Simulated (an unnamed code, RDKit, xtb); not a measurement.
# C5H6BFO: ranking a sample of isomers

Which of a sample of isomers of C5H6BFO is the most stable in the gas at 298.15 K, and what are its properties? The sample is small against all isomers, and the most stable one of this formula need not be in it.

The funnel: GFN2-xTB relaxations, single points with a density functional, relaxations at r2SCAN-D4/def2-SVP, harmonic vibrations (at GFN2-xTB), and a last energy at a higher level. All values are calculated.

### Step 1. Possible bonding patterns

Isomers were taken from a list of plausible structures; this is a sample, not all of them. That gives 11 candidates.

Candidates are built by distance geometry, with a force field where one applies, in up to four conformers (letters a to d).

### Step 2. First filter: tight binding

All 20 starts are relaxed the same way. One of them, c031b (taken from a list of plausible isomers, embedded by distance geometry and UFF), in full:

The input, start.xyz:

```xyz
14
c031b
C      1.432199    -0.452790     2.426114
C      0.873223     0.228897     1.236789
C      1.338131     1.276721     0.511730
C     -0.224693     0.540135    -0.642578
C     -0.124623    -0.274980     0.434884
B     -1.256835     0.432164    -1.813267
F     -2.243095    -0.644530    -1.787574
O      0.661674     1.473189    -0.585164
H      2.202506    -1.093882     2.163133
H      1.899026     0.363237     3.125238
H      0.622354    -0.884295     2.985352
H      2.243287     1.916806     0.857703
H     -1.212727     1.205777    -2.714298
H     -0.743358    -1.179875     0.639061
```

On the command line:

```sh
$ xtb start.xyz --gfn 2 --opt
```

Log, shortened:

```text
* xtb version 6.7.1
[...]
          :  # basis functions                  38          :
[...]
          :  # electrons                        42          :
[...]
          :  Hamiltonian                  GFN2-xTB          :
[...]
          :  net charge                          0          :
          :  unpaired electrons                  0          :
[...]
   *** convergence criteria satisfied after 13 iterations ***
[...]
   *** GEOMETRY OPTIMIZATION CONVERGED AFTER 24 ITERATIONS ***
[...]
   *** convergence criteria satisfied after 3 iterations ***
[...]
         ::                     SUMMARY                     ::
         :::::::::::::::::::::::::::::::::::::::::::::::::::::
         :: total energy             -23.840271301958 Eh    ::
         :: gradient norm              0.000877217432 Eh/a0 ::
         :: HOMO-LUMO gap              3.457946681611 eV    ::
         ::.................................................::
         :: SCC energy               -24.118350690542 Eh    ::
         :: -> isotropic ES            0.041333434845 Eh    ::
         :: -> anisotropic ES          0.002502443563 Eh    ::
         :: -> anisotropic XC          0.002672837873 Eh    ::
         :: -> dispersion             -0.008960521422 Eh    ::
         :: repulsion energy           0.278079388584 Eh    ::
         :: add. restraining           0.000000000000 Eh    ::
         :: total charge              -0.000000000000 e     ::
         :::::::::::::::::::::::::::::::::::::::::::::::::::::
[...]
        21        2.0000           -0.3994666             -10.8700 (HOMO)
        22                         -0.2723894              -7.4121 (LUMO)
[...]
     #   Z          covCN         q      C6AA      α(0)
     1   6          3.754    -0.110    22.654     6.787
     2   6          3.034    -0.010    28.238     8.716
     3   6          3.068     0.073    26.310     8.411
     4   6          2.992     0.017    27.620     8.621
     5   6          3.037    -0.054    29.314     8.880
     6   5          2.564     0.352    17.123     7.078
     7   9          0.722    -0.263    11.920     4.077
     8   8          1.728    -0.184    17.080     5.580
     9   1          0.925     0.053     2.281     2.362
    10   1          0.925     0.044     2.398     2.422
    11   1          0.925     0.053     2.280     2.361
    12   1          0.926     0.051     2.312     2.378
    13   1          0.938    -0.071     4.634     3.365
    14   1          0.926     0.050     2.318     2.381
[...]
     #   Z sym  total        # sym  WBO       # sym  WBO       # sym  WBO
 ---------------------------------------------------------------------------
     1   6      3.996 --     2      1.031    10      0.986    11      0.974
                             9      0.972
     2   6      3.984 --     3      1.518     5      1.323     1      1.031
     3   6      3.916 --     2      1.518     8      1.173    12      0.965
                             4      0.134
     4   6      3.878 --     5      1.496     8      1.092     6      1.087
                             3      0.134
     5   6      3.988 --     4      1.496     2      1.323    14      0.974
     6   5      3.291 --     7      1.103     4      1.087    13      0.965
     7   9      1.176 --     6      1.103
     8   8      2.451 --     3      1.173     4      1.092
     9   1      0.997 --     1      0.972
    10   1      0.998 --     1      0.986
[...]
molecular dipole:
                 x           y           z       tot (Debye)
 q only:        0.610       0.102       0.681
   full:        0.664       0.055       0.791       2.629
molecular quadrupole (traceless):
[...]
          | TOTAL ENERGY              -23.840271301958 Eh   |
          | GRADIENT NORM               0.000877217432 Eh/α |
          | HOMO-LUMO GAP               3.457946681611 eV   |
           -------------------------------------------------
[...]
```

### Step 3. What the search left

20 of the 20 relaxations converged; 1 ended on a minimum already found. 19 distinct structures remain:

```tsv
label	start	SMILES after	spin	energy (kcal/mol)
c759b	drawn	Cc1ccoc1BF	singlet	0.0
c031b	drawn	Cc1coc(BF)c1	singlet	0.6
c759a	drawn	Cc1ccoc1BF	singlet	1.3
c031a	drawn	Cc1coc(BF)c1	singlet	1.7
c937a	drawn	CB(F)c1ccco1	singlet	7.2
c937b	drawn	CB(F)c1ccco1	singlet	8.3
c287b	drawn	FBC1C=COC=C1	singlet	28.0
c287a	drawn	FBC1C=COC=C1	singlet	28.2
c050a	drawn	FC1=CCC=COB1	singlet	30.3
c219a	drawn	Bc1occ(C)c1F	singlet	34.5
c211a	drawn	Bc1occc1CF	singlet	38.4
c966b	drawn	CBc1occc1F	singlet	39.9
c966a	drawn	CBc1occc1F	singlet	40.0
c528a	drawn	BCc1cocc1F	singlet	45.2
c528b	drawn	BCc1cocc1F	singlet	46.5
c441a	drawn	CC1=CB/C(=C/F)O1	singlet	53.1
c479a	drawn	C=COBC#CCF	singlet	62.4
c479c	drawn	C=COBC#CCF	singlet	62.8
c479b	drawn	C=COBC#CCF	singlet	64.1
```

### Step 4. Single points on the low minima

A choice of the minima (the low ones first, few conformers of a pattern, up to a cap) and the lowest that fell apart get a single point at r2SCAN-D4/def2-SVP on the tight-binding geometry, and one at HF/STO-3G for comparison. The lowest singlets are also tried as triplets at the same geometry (label ending in t). The first, c759b:

The input, input.yaml:

```yaml
crystal:
  periodic: [false, false, false]
  atoms:
    - {symbol: C, position_ang: [1.277375, -0.109347, 1.239012]}
    - {symbol: C, position_ang: [1.566587, 0.623839, -0.020469]}
    - {symbol: C, position_ang: [2.090587, 1.927833, -0.135209]}
    - {symbol: C, position_ang: [2.187477, 2.177914, -1.474543]}
    - {symbol: C, position_ang: [1.376298, 0.159119, -1.317880]}
    - {symbol: B, position_ang: [0.841116, -1.168968, -1.848110]}
    - {symbol: F, position_ang: [0.469374, -2.098184, -0.979722]}
    - {symbol: O, position_ang: [1.767903, 1.138954, -2.188598]}
    - {symbol: H, position_ang: [1.869187, -1.021712, 1.289415]}
    - {symbol: H, position_ang: [1.506294, 0.510977, 2.101733]}
    - {symbol: H, position_ang: [0.229211, -0.400156, 1.275815]}
    - {symbol: H, position_ang: [2.358025, 2.588333, 0.664496]}
    - {symbol: H, position_ang: [2.532720, 3.039913, -2.013018]}
    - {symbol: H, position_ang: [0.734985, -1.425051, -2.987402]}
basis:
  gaussian:
    orbitals: def2-SVP
hamiltonian:
  xc: {name: r2SCAN}
  dispersion: d4
scf:
  lower_state_search: off
```

On the command line:

```sh
$ dft run input.yaml --threads 4 --pin off --max-ram 7830MiB --events-out events.jsonl --progress --plain --runs-dir runs
```

Log, shortened:

```text
Warning: RAYON_NUM_THREADS=4 ignored (pool sized by the plan → 4); use --threads N
Functional definition: r2SCAN
  name "r2SCAN"
[...]
1583 factors; their error is unknown
[...]
mean field -10710.25600650 eV, -393.5946485666 hartree, gradient 6.8e-6 eV, S^2 0.000000; 0 other end points of the search recorded, 0 dependent functions left out
reference -10710.25601735 eV, -393.5946489653 hartree; 29, 29 occupied and 113, 113 virtual orbitals, 1583 factors
Total energy: -10710.34535597 eV, -393.5979320990 hartree
Checks for a lower state left out: stability, starts, cluster_reference, orbital_swaps, neighbouring_geometries, increment
```

Run time: 1.8 s. Hardware: 4 threads of Arm Neoverse V1, shared host; peak memory 0.18 GiB.

Relative energies in kcal/mol, each column from its lowest structure that stays in one piece:

```tsv
label	SMILES	spin	GFN2-xTB	HF/STO-3G	r2SCAN-D4/def2-SVP
c937a	CB(F)c1ccco1	singlet	7.2	0.0	0.0
c937b	CB(F)c1ccco1	singlet	8.3	0.5	0.7
c759b	Cc1ccoc1BF	singlet	0.0	7.5	10.2
c759a	Cc1ccoc1BF	singlet	1.3	7.7	10.8
c031b	Cc1coc(BF)c1	singlet	0.6	7.2	10.9
c031a	Cc1coc(BF)c1	singlet	1.7	7.3	10.9
c287b	FBC1C=COC=C1	singlet	28.0	35.7	38.9
c287a	FBC1C=COC=C1	singlet	28.2	36.7	39.0
c937at	CB(F)c1ccco1	triplet	–	–	78.0
c759bt	Cc1ccoc1BF	triplet	–	–	82.7
```

### Step 5. Relaxing the best candidates

3 candidates are relaxed at r2SCAN-D4/def2-SVP (chosen among the lowest in one piece, one conformer a pattern). The first, c937a:

The input, input.yaml:

```yaml
crystal:
  periodic: [false, false, false]
  atoms:
    - {symbol: C, position_ang: [-0.089265, -2.732717, 0.156941]}
    - {symbol: C, position_ang: [0.662148, -0.214958, -0.655745]}
    - {symbol: C, position_ang: [1.208171, 0.775652, -1.449510]}
    - {symbol: C, position_ang: [1.018109, 1.997014, -0.779424]}
    - {symbol: C, position_ang: [0.369248, 1.679885, 0.380208]}
    - {symbol: B, position_ang: [0.575015, -1.737601, -0.871362]}
    - {symbol: F, position_ang: [1.101207, -2.210798, -1.998257]}
    - {symbol: O, position_ang: [0.152156, 0.369145, 0.464957]}
    - {symbol: H, position_ang: [-0.058861, -3.763470, -0.184340]}
    - {symbol: H, position_ang: [0.408474, -2.681978, 1.123310]}
    - {symbol: H, position_ang: [-1.128155, -2.467223, 0.341480]}
    - {symbol: H, position_ang: [1.684042, 0.622855, -2.396754]}
    - {symbol: H, position_ang: [1.316945, 2.972152, -1.105103]}
    - {symbol: H, position_ang: [0.024383, 2.291365, 1.191989]}
basis:
  gaussian: {orbitals: def2-SVP}
magnetization: {spin_polarized: false, initial_magnetization: 0}
hamiltonian: {xc: {name: r2SCAN}, dispersion: d4}
scf: {lower_state_search: off}
relax: {f_tol: 0.006}
```

On the command line:

```sh
$ dft run input.yaml --threads 4 --pin off --max-ram 7830MiB --events-out events.jsonl --progress --plain --runs-dir runs
```

Log, shortened:

```text
Warning: RAYON_NUM_THREADS=4 ignored (pool sized by the plan → 4); use --threads N
[...]
[... 2 set-up lines as earlier in the session ...]
[...]
1583 factors; their error is unknown
[...]
mean field -10710.70309398 eV, -393.6110787284 hartree, gradient 8.9e-6 eV, S^2 0.000000; 0 other end points of the search recorded, 0 dependent functions left out
[...]
reference -10710.70310507 eV, -393.6110791360 hartree; 29, 29 occupied and 113, 113 virtual orbitals, 1583 factors
relax step   1: F+E_penalty+E_count = -10710.78775422 eV  Δ(F+E_penalty+E_count) = +0.000e0 eV  max|allowed force component| = 7.705e-1 eV/Å  Δτ_max = 0.0000 Å  (20 SCF iters, accepted)
[...]
relax step   6: F+E_penalty+E_count = -10710.84612808 eV  Δ(F+E_penalty+E_count) = -1.047e-4 eV  max|allowed force component| = 1.541e-2 eV/Å  Δτ_max = 0.0016 Å  (14 SCF iters, accepted)
[...]
Atom 5 at     0.577507    -1.759642    -0.879012 Å, force    -0.004297    -0.001062    -0.001604 eV/Å
Atom 6 at     1.105814    -2.250296    -2.011570 Å, force     0.001654    -0.000225     0.000948 eV/Å
Atom 7 at     0.156609     0.334179     0.446492 Å, force    -0.001054    -0.000947    -0.000116 eV/Å
Atom 8 at    -0.082100    -3.768156    -0.155178 Å, force    -0.000183    -0.001134     0.000050 eV/Å
Atom 9 at     0.420898    -2.633386     1.136862 Å, force     0.000807    -0.000717     0.001394 eV/Å
Atom 10 at    -1.132551    -2.407206     0.353897 Å, force     0.000036     0.001011     0.000467 eV/Å
Atom 11 at     1.707524     0.641729    -2.434279 Å, force     0.000579     0.000512    -0.001336 eV/Å
Atom 12 at     1.306822     3.006183    -1.078933 Å, force     0.000512     0.001329    -0.000718 eV/Å
Atom 13 at    -0.004838     2.240213     1.231187 Å, force     0.000008     0.001823     0.000199 eV/Å
Dipole moment:    -0.047536     0.331066     0.176708 e Å
Checks for a lower state left out: stability, starts, cluster_reference, orbital_swaps, neighbouring_geometries, increment
```

Run time: 14 s. Hardware: 4 threads of Arm Neoverse V1, shared host; peak memory 0.2 GiB.

Energy change by step (eV): 0.0000, -0.0495, -0.0575, -0.0580, -0.0583, -0.0584, -0.0584.

After the run. Bond lengths: C2–C3 1.383 Å, C3–C4 1.422 Å, C4–C5 1.374 Å, C1–B6 1.563 Å, C2–B6 1.542 Å, B6–F7 1.343 Å, C2–O8 1.380 Å, C5–O8 1.342 Å, C1–H9 1.100 Å, C1–H10 1.104 Å, C1–H11 1.103 Å, C3–H12 1.090 Å, C4–H13 1.089 Å, C5–H14 1.089 Å. Some angles: C2–C3–C4 107.4°, C3–C2–B6 133.3°, C3–C2–O8 108.1°, B6–C2–O8 118.6°, C3–C4–C5 105.5°, C4–C5–O8 110.9°, C1–B6–C2 123.8°, C1–B6–F7 120.4°, C2–B6–F7 115.8°, C2–O8–C5 108.0°.

(Part 1 of 2 ends here.)
